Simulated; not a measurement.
# In2O3: one candidate of a structure search, part 3 of 3

The task: take a trial cell of In2O3 to zero force and stress.

DFT PBE, scalar-relativistic, plane waves, PAW.

## (5) Spin check on a coarse mesh

The input, input.yaml:

```yaml
crystal:
  lattice:
    - [4.1431395921, 0.0, 0.0]
    - [0.0, 4.1431395921, 0.0]
    - [0.0, 0.0, 4.1431395921]
  atoms:
    - { symbol: In, position: [0.5, 0.5, 0.5] }
    - { symbol: In, position: [0.0, 0.0, 0.0] }
    - { symbol: O, position: [0.0, 0.5, 0.5], spin: 1.0 }
    - { symbol: O, position: [0.5, 0.0, 0.5], spin: 1.0 }
    - { symbol: O, position: [0.5, 0.5, 0.0], spin: 1.0 }
basis:
  ecutwfc: 420
kpoints:
  mp_grid: { grid: [4, 4, 4] }
hamiltonian:
  xc: pbe
scf:
  occupations: { method: gaussian, width: 0.1 }
  lower_state_search: "off"
output:
  forces: true
  stress: true
  eigenvalues: true
  populations: true
magnetization:
  spin_polarized: true
```

The run is started by

```
dft run input.yaml --threads 1 --pin off --max-ram 2048MiB --backend cpu --events-out ev --progress --plain --runs-dir out
```

Log (excerpt; [...] marks lines left out):

```text
[...]
SCF converged after 16 iterations
Magnetization: 0.0000 μB (22.0000 up, 22.0000 down)
Absolute magnetization: 0.0000 μB (∫|ρ↑−ρ↓|, with the PAW one-centre terms)
Spin contamination: 0.0000 ħ² per cell (⟨S²⟩ above its minimum at these occupations)
[...]
        0.000000      -0.010587       0.000000
        0.000000       0.000000      -0.010587
  P = ⅓ Tr σ = -0.0106 GPa (-0.106 kbar)
--- Band table (eV; the first three rows and the last of 20) ---
[...]
--- Löwdin populations: 5 sites ---
  site symbol       q [e]    m [muB]
     0     In     11.8686    -0.0000
     1     In     11.9930    -0.0000
     2      O      6.6651     0.0000
     3      O      6.6651     0.0000
     4      O      6.6651     0.0000
  spilling = 0.003251 (of n_electrons = 44.000000)
```

Wall time 5.3 s (1 thread of Arm Neoverse V1, shared host); peak memory 0.32 GiB.

Per atom:

| atom | Löwdin electrons |
| --- | --- |
| In1 | 11.87 |
| In2 | 11.99 |
| O3 | 6.67 |
| O4 | 6.67 |
| O5 | 6.67 |

The same cell is solved with trial moments on O. The largest site moment that stays is 0.00 μB and the cell's total 0.00 μB. The workflow keeps spin only above 0.25 μB on a site, so the next run goes without spin.

## (6) Final relaxation

The end of the coarse run is made exact in the group found at a tolerance of 0.06 Å and reduced to its primitive cell.

The input, input.yaml:

```yaml
crystal:
  lattice:
    - [4.1431395921, 0.0, 0.0]
    - [0.0, 4.1431395921, 0.0]
    - [0.0, 0.0, 4.1431395921]
  atoms:
    - { symbol: In, position: [0.5, 0.5, 0.5] }
    - { symbol: In, position: [0.0, 0.0, 0.0] }
    - { symbol: O, position: [0.0, 0.5, 0.5] }
    - { symbol: O, position: [0.5, 0.0, 0.5] }
    - { symbol: O, position: [0.5, 0.5, 0.0] }
basis:
  ecutwfc: 420
kpoints:
  mp_grid: { grid: [10, 10, 10] }
hamiltonian:
  xc: pbe
scf:
  occupations: { method: gaussian, width: 0.1 }
output:
  forces: true
  stress: true
  eigenvalues: true
  write_density: true
  write_potential: true
  elf: true
  volumetric_format: npy
relax:
  adjacent_minimum: "off"
  f_tol: 0.01
  max_steps: 80
  cell: { stress_tol: 0.05 }
```

The run is started by

```
dft run input.yaml --threads 1 --pin off --max-ram 2048MiB --backend cpu --events-out ev --progress --plain --runs-dir out
```

Log (excerpt; [...] marks lines left out):

```text
Warning: RAYON_NUM_THREADS=1 ignored (pool sized by the plan → 1); use --threads N
[...]
[... 4 set-up lines as earlier in the session ...]
[...]
Crystal: 5 atoms, lattice volume = 71.120 Å³
[...]
  cell:  # Å, volume = 71.0759 Å³
    - [4.1422930163464855, 3.9966807927957775e-36, 6.018531076210112e-36]
    - [3.9966807927957775e-36, 4.1422930163464855, 0.0]
    - [6.018531076210112e-36, 0.0, 4.1422930163464855]
  atoms:
    - { symbol: In, position: [0.5, 0.5, 0.5] }
    - { symbol: In, position: [-2.5572689936911553e-37, -2.0427888411142367e-38, 1.4375180733766851e-38] }
    - { symbol: O, position: [3.1776715306221224e-38, 0.5, 0.5] }
    - { symbol: O, position: [0.5, 2.1184476870814372e-38, 0.5] }
    - { symbol: O, position: [0.5, 0.5, -7.565884596720135e-40] }
```

It took 22 s on 1 thread of Arm Neoverse V1, shared host; peak memory 0.38 GiB.

Step by step:

| step | E - E(step 1) (eV/cell) | largest force component (eV/Å) | pressure (GPa) | volume (Å³) |
| --- | --- | --- | --- | --- |
| 1 | 0.0000 | 0.0000 | -0.07 | 71.12 |
| 2 | -0.0002 | 0.0000 | 0.00 | 71.08 |
| 3 | 0.0000 | 0.0000 | 0.00 | 71.08 |

Step 1 is the start. Step 3 repeats the geometry before it on a plane-wave basis chosen anew for that cell, so its energy need not be comparable with the rows above.

|  | before | after | change |
| --- | --- | --- | --- |
| a (Å) | 4.143 | 4.142 | 0.0 % |
| b (Å) | 4.143 | 4.142 | 0.0 % |
| c (Å) | 4.143 | 4.142 | 0.0 % |
| volume (Å³/atom) | 14.22 | 14.22 | -0.1 % |
| shortest distance (Å) | 2.072 | 2.071 | 0.0 % |
| space group (0.01 Å) | Pm-3m | Pm-3m | same |

The run keeps the 48 symmetry operations of the start, so it could not have lowered the symmetry.

Density in a lattice plane of the grid's cell (edges 4.14 and 4.14 Å, at 0.500 of the third edge), which holds In and O.

Values in e/Å³, 12 rows by 12 columns:
```
 0.04  0.05  0.07  0.21  0.79  3.03  4.67  3.03  0.79  0.21  0.07  0.05
 0.08  0.07  0.08  0.14  0.37  0.96  1.39  0.96  0.37  0.14  0.08  0.07
 0.27  0.21  0.14  0.13  0.25  0.49  0.64  0.49  0.25  0.13  0.14  0.21
 1.15  0.79  0.37  0.25  0.48  1.39  2.05  1.39  0.48  0.25  0.37  0.79
 4.99  3.03  0.96  0.49  1.39  5.04  7.66  5.04  1.39  0.49  0.96  3.03
 7.29  4.67  1.39  0.64  2.05  7.66 11.77  7.66  2.05  0.64  1.39  4.67
 4.99  3.03  0.96  0.49  1.39  5.04  7.66  5.04  1.39  0.49  0.96  3.03
 1.15  0.79  0.37  0.25  0.48  1.39  2.05  1.39  0.48  0.25  0.37  0.79
 0.27  0.21  0.14  0.13  0.25  0.49  0.64  0.49  0.25  0.13  0.14  0.21
 0.08  0.07  0.08  0.14  0.37  0.96  1.39  0.96  0.37  0.14  0.08  0.07
 0.04  0.05  0.07  0.21  0.79  3.03  4.67  3.03  0.79  0.21  0.07  0.05
 0.04  0.04  0.08  0.27  1.15  4.99  7.29  4.99  1.15  0.27  0.08  0.04
```
Columns run along the first of these edges and rows up along the second, over one cell in 12 and 12 even steps from the bottom left corner. Atoms in the plane (fractional): In at (0.50, 0.50), O at (0.00, 0.50), O at (0.50, 1.00).

ELF in the same plane.

Ten even steps from '0' (0.00) to '9' (0.82):
```
000013589997679998531000
000002479999999997420000
110001246899999864210001
322100123456665432100122
664311011122222111011346
987642111222222211124678
999863112221112221136899
999974222210001222247999
678985222100000122258987
468985222000000022258986
678985222100000122258987
999974222210001222247999
999863112221112221136899
987642111222222211124678
664311011122222111011346
322100123456665432100122
110001246899999864210001
000002479999999997420000
000013589997679998531000
000013689985458998631000
```
Columns run along the first of these edges and rows up along the second, over one cell in 24 and 20 even steps from the bottom left corner. Atoms in the plane (fractional): In at (0.50, 0.50), O at (0.00, 0.50), O at (0.50, 1.00).

Both are smooth fields of the valence electrons: close to the nuclei they are not physical.

Maxima of ELF outside the ion cores: 0.83 in the shell around O, 0.6 Å from O.

## (7) Results

This closing draws on all 3 parts. Changes of volume or cell count from the first structure of part 1.

| quantity | value |
| --- | --- |
| symmetry at the end (tolerance 0.05 Å) | space group Pm-3m (No. 221) |
| conventional cell | a = 4.142 Å, b = 4.142 Å, c = 4.142 Å, α = 90.00°, β = 90.00°, γ = 90.00° |
| volume | 14.22 Å³/atom |
| energy over the elements (uncorrected; H, N, O, F and Cl as molecules) | -0.66 eV/atom |
| gap on the mesh | none (metal) |

**Reading.** The space group Pm-3m (No. 221) is kept, and the volume per atom shrinks by 7.3 % from the first guess. A negative formation energy is needed for stability but isn't enough; other structures and compounds were not set against it here. No finished test with a distortion of lower symmetry is shown, so the end may be a saddle point. A spin-polarised run here lost its starting moments, which speaks against magnetism, though one start doesn't rule it out. Other magnetic orders were not searched.
